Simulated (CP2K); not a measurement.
# CH8B2N2 (SMILES CBNBN): PM6, part 2 of 2

CP2K 2026.2. Earlier steps stand in the parts before.

## (3) The distorted shape, same level

The input, run.inp:

```
&FORCE_EVAL
   METHOD QUICKSTEP
   &DFT
      CHARGE 0
      MULTIPLICITY 1
      &QS
         METHOD PM6
         EPS_DEFAULT 1.0E-10
         &SE
            &COULOMB
               CUTOFF [angstrom] 50
               RC_RANGE [angstrom] 0
            &END COULOMB
            &EXCHANGE
               CUTOFF [angstrom] 50
               RC_RANGE [angstrom] 0
            &END EXCHANGE
         &END SE
      &END QS
      &POISSON
         PERIODIC NONE
         POISSON_SOLVER ANALYTIC
      &END POISSON
      &SCF
         SCF_GUESS ATOMIC
         EPS_SCF 1.0E-07
         MAX_SCF 100
         &DIAGONALIZATION
            ALGORITHM STANDARD
         &END DIAGONALIZATION
         &MIXING
            METHOD DIRECT_P_MIXING
            ALPHA 0.4
         &END MIXING
      &END SCF
      &PRINT
         &MOMENTS
            PERIODIC F
            REFERENCE COM
            MAX_MOMENT 1
         &END MOMENTS
         &MO ON
            ENERGIES T
            OCCUPATION_NUMBERS T
            NDIGITS 6
            &EACH
               QS_SCF 0
            &END EACH
            ADD_LAST NUMERIC
         &END MO
         &HIRSHFELD OFF
         &END HIRSHFELD
      &END PRINT
   &END DFT
   &SUBSYS
      &CELL
         ABC [angstrom] 21.8 19.2 19
         PERIODIC NONE
      &END CELL
      &COORD
         C     -2.149995    -0.822670    -0.224605
         B     -0.793488    -0.323082    -0.807107
         N      0.510796    -0.610238     0.016943
         B      1.216567     0.926906     0.484183
         N      2.500062     1.262721     0.172145
         H     -2.205492    -0.210320     0.778805
         H     -2.164176    -1.886523    -0.051973
         H     -2.874268    -0.474668    -1.114150
         H     -0.636905     0.313600    -1.878264
         H      0.373650    -1.171327     0.972043
         H      0.372358     1.363000     1.158686
         H      2.893631     0.394530    -0.459122
         H      2.937717     1.319344     1.050000
      &END COORD
      &TOPOLOGY
         &CENTER_COORDINATES
         &END CENTER_COORDINATES
      &END TOPOLOGY
   &END SUBSYS
&END FORCE_EVAL

&GLOBAL
   PROJECT_NAME run
   RUN_TYPE ENERGY
   PRINT_LEVEL MEDIUM
&END GLOBAL
```

Launch:

```console
OMP_NUM_THREADS=1 cp2k.psmp -i run.inp > run.out 2>&1
```

What it wrote:

```text
CP2K| version string:                                       CP2K version 2026.2
 CP2K| Input file name                                                   run.inp

 GLOBAL| Basis set file name                                           BASIS_SET
 GLOBAL| Potential file name                                           POTENTIAL
 GLOBAL| Coordinate file name                                      __STD_INPUT__
 GLOBAL| Method name                                                        CP2K
 GLOBAL| Project name                                                        run
 GLOBAL| Run type                                                         ENERGY
 GLOBAL| FFT library                                                       FFTW3
 GLOBAL| Diagonalization library                                       ScaLAPACK
 GLOBAL| Global print level                                               MEDIUM
 GLOBAL| Total number of message passing processes                             1
 GLOBAL| Number of threads for this process                                    1
 GLOBAL| CPU model name                                                  UNKNOWN

 CELL| Volume [angstrom^3]:                                          7952.640000
 CELL| Vector a [angstrom]:      21.800     0.000     0.000   |a| =    21.800000
 CELL| Vector b [angstrom]:       0.000    19.200     0.000   |b| =    19.200000
 CELL| Vector c [angstrom]:       0.000     0.000    19.000   |c| =    19.000000
 CELL| Angle (b,c), alpha [degree]:                                    90.000000
 CELL| Angle (a,c), beta  [degree]:                                    90.000000
 CELL| Angle (a,b), gamma [degree]:                                    90.000000
 CELL| Numerically orthorhombic:                                             YES
 CELL| Periodicity                                                          NONE

 GENERATE|  Preliminary Number of Bonds generated:                             0
 GENERATE|  Achieved consistency in connectivity generation.

                                   2008 - 2015

 SEMIEMPIRICAL|                             Coulomb Integral cutoff/taper values
 SEMIEMPIRICAL| Cutoff [a.u.]                                             94.486
 SEMIEMPIRICAL| Taper  [a.u.]                                             94.486
 SEMIEMPIRICAL| Range  [a.u.]                                              0.000

 SEMIEMPIRICAL|                            Exchange Integral cutoff/taper values
 SEMIEMPIRICAL| Cutoff [a.u.]                                             94.486
 SEMIEMPIRICAL| Taper  [a.u.]                                             94.486
 SEMIEMPIRICAL| Range  [a.u.]                                              0.000

 ATOMIC KIND INFORMATION

  1. Atomic kind: C                                     Number of atoms:       1

     Orbital Basis Set                                             Carbon_STO-6G

       Number of orbital shell sets:                                           2
       Number of orbital shells:                                               2
       Number of primitive Cartesian functions:                               12
       Number of Cartesian basis functions:                                    4
       Number of spherical basis functions:                                    4
       Norm type:                                                              2

     AE Potential information for                                         Carbon
       Gaussian exponent of the core charge distribution:               3.373250
       Electronic configuration (s p d ...):                       2   2   0   0

  2. Atomic kind: B                                     Number of atoms:       2

     Orbital Basis Set                                              Boron_STO-6G

       Number of orbital shell sets:                                           2
       Number of orbital shells:                                               2
       Number of primitive Cartesian functions:                               12
       Number of Cartesian basis functions:                                    4
       Number of spherical basis functions:                                    4
       Norm type:                                                              2

     AE Potential information for                                          Boron
       Gaussian exponent of the core charge distribution:               2.974420
       Electronic configuration (s p d ...):                       2   1   0   0

  3. Atomic kind: N                                     Number of atoms:       2

     Orbital Basis Set                                           Nitrogen_STO-6G

       Number of orbital shell sets:                                           2
       Number of orbital shells:                                               2
       Number of primitive Cartesian functions:                               12
       Number of Cartesian basis functions:                                    4
       Number of spherical basis functions:                                    4
       Norm type:                                                              2

     AE Potential information for                                       Nitrogen
       Gaussian exponent of the core charge distribution:               3.555556
       Electronic configuration (s p d ...):                       2   3   0   0

  4. Atomic kind: H                                     Number of atoms:       8

     Orbital Basis Set                                           Hydrogen_STO-6G

       Number of orbital shell sets:                                           1
       Number of orbital shells:                                               1
       Number of primitive Cartesian functions:                                6
       Number of Cartesian basis functions:                                    1
       Number of spherical basis functions:                                    1
       Norm type:                                                              2

     AE Potential information for                                       Hydrogen
       Gaussian exponent of the core charge distribution:              12.500000
       Electronic configuration (s p d ...):                       1   0   0   0

 MOLECULE KIND INFORMATION

 All atoms are their own molecule, skipping detailed information

 TOTAL NUMBERS AND MAXIMUM NUMBERS

  Total number of            - Atomic kinds:                                   4
                             - Atoms:                                         13
                             - Shell sets:                                    18
                             - Shells:                                        18
                             - Primitive Cartesian functions:                108
                             - Cartesian basis functions:                     28
                             - Spherical basis functions:                     28

  Maximum angular momentum of the orbital basis functions:                     1

 MODULE QUICKSTEP: ATOMIC COORDINATES IN ANGSTROM

   Atom Kind Element         X             Y             Z       Z(eff)     Mass
      1    1 C     6      8.718281      9.039092      9.635184   4.0000  12.0107
      2    2 B     5     10.074787      9.538680      9.052682   3.0000  10.8110
      3    3 N     7     11.379072      9.251524      9.876732   5.0000  14.0067
      4    2 B     5     12.084842     10.788668     10.343972   3.0000  10.8110
      5    3 N     7     13.368338     11.124483     10.031934   5.0000  14.0067
      6    4 H     1      8.662783      9.651442     10.638594   1.0000   1.0079
      7    4 H     1      8.704100      7.975239      9.807816   1.0000   1.0079
      8    4 H     1      7.994007      9.387094      8.745639   1.0000   1.0079
      9    4 H     1     10.231371     10.175362      7.981525   1.0000   1.0079
     10    4 H     1     11.241925      8.690435     10.831832   1.0000   1.0079
     11    4 H     1     11.240634     11.224762     11.018475   1.0000   1.0079
     12    4 H     1     13.761907     10.256292      9.400667   1.0000   1.0079
     13    4 H     1     13.805993     11.181106     10.909789   1.0000   1.0079

 SCF PARAMETERS         Density guess:                                    ATOMIC
                        --------------------------------------------------------
                        max_scf:                                             100
                        max_scf_history:                                       0
                        max_diis:                                              4
                        --------------------------------------------------------
                        eps_scf:                                        1.00E-07
                        eps_scf_history:                                0.00E+00
                        eps_diis:                                       1.00E-01
                        eps_eigval:                                     1.00E-05
                        --------------------------------------------------------
                        level_shift [a.u.]:                             0.000000
                        --------------------------------------------------------
                        Mixing method:                           DIRECT_P_MIXING
                        --------------------------------------------------------
                        No outer SCF

 PW_GRID| Information for grid number                                          1
 PW_GRID| Cutoff [a.u.]                                                      1.0
 PW_GRID| spherical cutoff:                                                   NO
 PW_GRID|   Bounds   1            -10       9                Points:          20
 PW_GRID|   Bounds   2             -9       8                Points:          18
 PW_GRID|   Bounds   3             -9       8                Points:          18
 PW_GRID| Volume element (a.u.^3)   8.282         Volume (a.u.^3)     53667.0755
 PW_GRID| Grid span                                                    FULLSPACE

 POISSON| Solver                                                        ANALYTIC
 POISSON| Periodicity                                                       NONE

 Extrapolation method: initial_guess

 Number of electrons:                                                         28
 Number of occupied orbitals:                                                 14
 Number of molecular orbitals:                                                14

 Number of orbital functions:                                                 28
 Number of independent orbital functions:                                     28

 SCF WAVEFUNCTION OPTIMIZATION

  Step     Update method      Time    Convergence         Total energy    Change
  ------------------------------------------------------------------------------
     1 P_Mix/Diag. 0.40E+00    0.0     0.79725592       -17.9890719910 -1.80E+01
     2 P_Mix/Diag. 0.40E+00    0.0     0.48125002       -20.5331275462 -2.54E+00
     3 P_Mix/Diag. 0.40E+00    0.0     0.29023477       -22.4105150657 -1.88E+00
     4 P_Mix/Diag. 0.40E+00    0.0     0.17507867       -23.6669155523 -1.26E+00
     5 P_Mix/Diag. 0.40E+00    0.0     0.10569318       -24.4691666722 -8.02E-01
     6 P_Mix/Diag. 0.40E+00    0.0     0.06388247       -24.9688073587 -5.00E-01
     7 DIIS/Diag.  0.40E-02    0.0     0.07228414       -25.2756743445 -3.07E-01
     8 DIIS/Diag.  0.61E-03    0.0     0.00323956       -25.7492588452 -4.74E-01
     9 DIIS/Diag.  0.87E-03    0.0     0.01612224       -25.7492527983  6.05E-06
    10 DIIS/Diag.  0.31E-02    0.0     0.01455998       -25.7488962538  3.57E-04
    11 DIIS/Diag.  0.12E-02    0.0     0.00605738       -25.7492192226 -3.23E-04
    12 DIIS/Diag.  0.59E-04    0.0     0.00017162       -25.7492662711 -4.70E-05
    13 DIIS/Diag.  0.20E-04    0.0     0.00011405       -25.7492663556 -8.45E-08
    14 DIIS/Diag.  0.64E-05    0.0     0.00003192       -25.7492663778 -2.22E-08
    15 DIIS/Diag.  0.13E-05    0.0     0.00000617       -25.7492663795 -1.72E-09
    16 DIIS/Diag.  0.37E-06    0.0     0.00000154       -25.7492663796 -6.88E-11
    17 DIIS/Diag.  0.17E-06    0.0     0.00000031       -25.7492663796 -5.26E-12
    18 DIIS/Diag.  0.13E-06    0.0     0.00000017       -25.7492663796 -4.69E-13
    19 DIIS/Diag.  0.10E-06    0.0     0.00000035       -25.7492663796 -1.71E-13
    20 DIIS/Diag.  0.53E-07    0.0     0.00000019       -25.7492663796 -1.99E-13
    21 DIIS/Diag.  0.63E-07    0.0     0.00000010       -25.7492663796  2.84E-14

  *** SCF run converged in    21 steps ***

  Core-core repulsion energy [eV]:                           1812.14572535239495
  Core Hamiltonian energy [eV]:                             -1104.55165060163813
  Two-electron integral energy [eV]:                        -2816.53449245942420
  Electronic energy [eV]:                                   -2512.81889683135023

  Total energy [eV]:                                         -700.67317147895517

  Atomic reference energy [eV]:                               701.20814696666082
  Heat of formation [kcal/mol]:                                12.33682880057522

 MO| EIGENVALUES AND OCCUPATION NUMBERS
 MO|
 MO|  Index      Eigenvalue [a.u.]        Eigenvalue [eV]             Occupation
 MO|      1              -1.143957             -31.128666               2.000000
 MO|      2              -0.975379             -26.541413               2.000000
 MO|      3              -0.854964             -23.264758               2.000000
 MO|      4              -0.644049             -17.525473               2.000000
 MO|      5              -0.636852             -17.329626               2.000000
 MO|      6              -0.584664             -15.909513               2.000000
 MO|      7              -0.521997             -14.204270               2.000000
 MO|      8              -0.504484             -13.727698               2.000000
 MO|      9              -0.494550             -13.457380               2.000000
 MO|     10              -0.464145             -12.630034               2.000000
 MO|     11              -0.435992             -11.863939               2.000000
 MO|     12              -0.394272             -10.728674               2.000000
 MO|     13              -0.370525             -10.082502               2.000000
 MO|     14              -0.326563              -8.886236               2.000000
 MO| Sum:                                                              28.000000
 MO| E(Fermi):           -0.326563 a.u.         -8.886236 eV

 POPULATION ANALYSIS

  # Atom   Element   Kind        Atomic population                    Net charge
       1      C         1                 4.603090                     -0.603090
       2      B         2                 2.854907                      0.145093
       4      B         2                 2.776032                      0.223968
       3      N         3                 5.681833                     -0.681833
       5      N         3                 5.452671                     -0.452671
       6      H         4                 0.830388                      0.169612
       7      H         4                 0.836213                      0.163787
       8      H         4                 0.829236                      0.170764
       9      H         4                 0.938990                      0.061010
      10      H         4                 0.771737                      0.228263
      11      H         4                 0.947145                      0.052855
      12      H         4                 0.725570                      0.274430
      13      H         4                 0.752189                      0.247811
 # Total charge                          28.000000                      0.000000

 SE_DIPOLE| Dipole type                                             non-periodic
 SE_DIPOLE| Moment [a.u.]          -0.56961354      -0.20000281      -0.87864549
 SE_DIPOLE| Moment [Debye]         -1.44781306      -0.50835638      -2.23329387
 SE_DIPOLE| Derivative [a.u.]       0.00000000       0.00000000       0.00000000

 ENERGY| Total FORCE_EVAL ( QS ) energy [hartree]            -25.749266379561043

 MEMORY| Estimated peak process memory [MiB]                                 138

 -------------------------------------------------------------------------------
 ----                             MULTIGRID INFO                            ----
 -------------------------------------------------------------------------------
 total grid count     :          1806              cutoff [a.u.]            1.00

 -------------------------------------------------------------------------------
 -                                                                             -
 -                                T I M I N G                                  -
 -                                                                             -
 -------------------------------------------------------------------------------
 SUBROUTINE                       CALLS  ASD         SELF TIME        TOTAL TIME
                                MAXIMUM       AVERAGE  MAXIMUM  AVERAGE  MAXIMUM
 CP2K                                 1  1.0    0.004    0.004    0.064    0.064
 qs_energies                          1  2.0    0.000    0.000    0.051    0.051
 scf_env_do_scf                       1  3.0    0.000    0.000    0.049    0.049
 scf_env_do_scf_inner_loop           21  4.0    0.002    0.002    0.049    0.049
 qs_scf_new_mos                      21  5.0    0.000    0.000    0.031    0.031
 calculate_dm_sparse                 21  6.0    0.000    0.000    0.017    0.017
 cp_dbcsr_plus_fm_fm_t               21  7.0    0.000    0.000    0.017    0.017
 dbcsr_multiply_generic              21  8.0    0.001    0.001    0.014    0.014
 qs_ks_update_qs_env                 21  5.0    0.000    0.000    0.012    0.012
 rebuild_ks_matrix                   21  6.0    0.000    0.000    0.011    0.011
 build_se_fock_matrix                21  7.0    0.000    0.000    0.011    0.011
 build_fock_matrix_coulomb           21  8.0    0.003    0.003    0.008    0.008
 qs_init_subsys                       1  2.0    0.001    0.001    0.006    0.006
 copy_dbcsr_to_fm                    21  6.0    0.000    0.000    0.005    0.005
 make_m2s                            42  9.0    0.000    0.000    0.005    0.005
 -------------------------------------------------------------------------------

 -------------------------------------------------------------------------------
```

Run time: 0.53 s. Hardware: 1 thread of Arm Neoverse N1, shared host; peak memory 0.14 GiB.

## (4) Summary of results

What follows sums up all 2 parts.

Level: PM6.

```
                              quantity           value
             first shape: total energy    -25.81562 Eh
            first shape: dipole moment          2.53 D
              first shape: HOMO energy        -9.32 eV
        first shape: heat of formation  -29.3 kcal/mol
         distorted shape: total energy    -25.74927 Eh
        distorted shape: dipole moment          2.71 D
          distorted shape: HOMO energy        -8.89 eV
    distorted shape: heat of formation   12.3 kcal/mol
energy change with the atoms displaced        1.806 eV
```

**Reading.** With the atoms displaced the energy rises by 1.81 eV (174 kJ/mol). The first shape isn't relaxed at this level, so the change isn't measured from a minimum.
